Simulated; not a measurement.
Task: energies of removing a hydrogen of CH6N2O, SMILES NC(N)O, with the Python package of the program (0.2.0). Give the script and its output. Settings (for the species named): CAM-B3LYP, def2-TZVP basis, multiplicity 1.

```json
{"atom": "N", "x (Å)": "-1.1392", "y (Å)": "0.2594", "z (Å)": "-0.2474"}
{"atom": "C", "x (Å)": "0.1263", "y (Å)": "-0.2081", "z (Å)": "-0.2143"}
{"atom": "N", "x (Å)": "0.2638", "y (Å)": "-0.5104", "z (Å)": "1.1449"}
{"atom": "O", "x (Å)": "1.0963", "y (Å)": "0.8122", "z (Å)": "-0.5620"}
{"atom": "H", "x (Å)": "-1.2549", "y (Å)": "0.9508", "z (Å)": "-1.0482"}
{"atom": "H", "x (Å)": "-1.2524", "y (Å)": "0.8980", "z (Å)": "0.5770"}
{"atom": "H", "x (Å)": "0.2987", "y (Å)": "-1.0760", "z (Å)": "-0.8537"}
{"atom": "H", "x (Å)": "1.2944", "y (Å)": "-0.7969", "z (Å)": "1.2871"}
{"atom": "H", "x (Å)": "-0.3017", "y (Å)": "-1.2834", "z (Å)": "1.4149"}
{"atom": "H", "x (Å)": "0.9518", "y (Å)": "0.9032", "z (Å)": "-1.4953"}
```

Script `run_bde.py`:
```python
'''Cost of removing each kind of hydrogen from CH6N2O, fragments frozen.'''

import dft as az


def single_point(molecule, charge=0, unpaired=0):
    calc = (
        molecule.calculation()
        .basis(gaussian='def2-TZVP')
        .functional('cam_b3lyp')
        .accuracy('medium')
    )
    if charge:
        calc = calc.charge(charge)
    if unpaired:
        calc = calc.spin('collinear', total=unpaired)
    return calc.run().report['free_energy_ev']

def without(molecule, index):
    rest = az.Crystal.molecule()
    for i, site in enumerate(molecule.cartesian_sites):
        if i != index:
            rest = rest.atom(site.symbol, site.position_ang)
    return rest


def main() -> None:
    geometry_ang = [
        ('N', (-1.1392, 0.2594, -0.2474)),
        ('C', (0.1263, -0.2081, -0.2143)),
        ('N', (0.2638, -0.5104, 1.1449)),
        ('O', (1.0963, 0.8122, -0.562)),
        ('H', (-1.2549, 0.9508, -1.0482)),
        ('H', (-1.2524, 0.898, 0.577)),
        ('H', (0.2987, -1.076, -0.8537)),
        ('H', (1.2944, -0.7969, 1.2871)),
        ('H', (-0.3017, -1.2834, 1.4149)),
        ('H', (0.9518, 0.9032, -1.4953)),
    ]
    geometry = az.Crystal.molecule()
    for symbol, xyz in geometry_ang:
        geometry = geometry.atom(symbol, xyz)

    whole = single_point(geometry, 0)
    hydrogen = single_point(az.Crystal.molecule().atom('H', (0, 0, 0)), 0, 1)
    print(f'E(molecule) = {whole:.5f} eV, E(H) = {hydrogen:.5f} eV')
    for index in [8, 6, 9]:
        radical = single_point(without(geometry, index), 0, 1)
        print(f'H{index}: homolysis {(radical + hydrogen - whole):.3f} eV')
        anion = single_point(without(geometry, index), -1)
        print(f'H{index}: loss of a proton {(anion - whole):.3f} eV')


if __name__ == '__main__':
    main()
```

```console
$ python run_bde.py
E(molecule) = -6161.13291 eV, E(H) = -13.57334 eV
H8: homolysis 4.674 eV
H8: loss of a proton 17.432 eV
H6: homolysis 4.348 eV
H6: loss of a proton 18.492 eV
H9: homolysis 4.781 eV
H9: loss of a proton 16.821 eV
```

Notes:
- These settings explore the input space; basis and method may be short of convergence.
- The geometry is a force-field or estimated start, not a minimum of this method, and the basis set is short of its limit. All parts are taken at fixed geometry, without zero-point energy.
- Anions want diffuse functions, which this basis lacks.
- Finished in 62 s on 1 thread of Intel(R) Xeon(R) Platinum 8259CL CPU @ 2.50GHz (Skylake/Cascade Lake) (shared host), peak memory 0.54 GiB.

(Lines on the test bed's own set-up are left out of the output.)
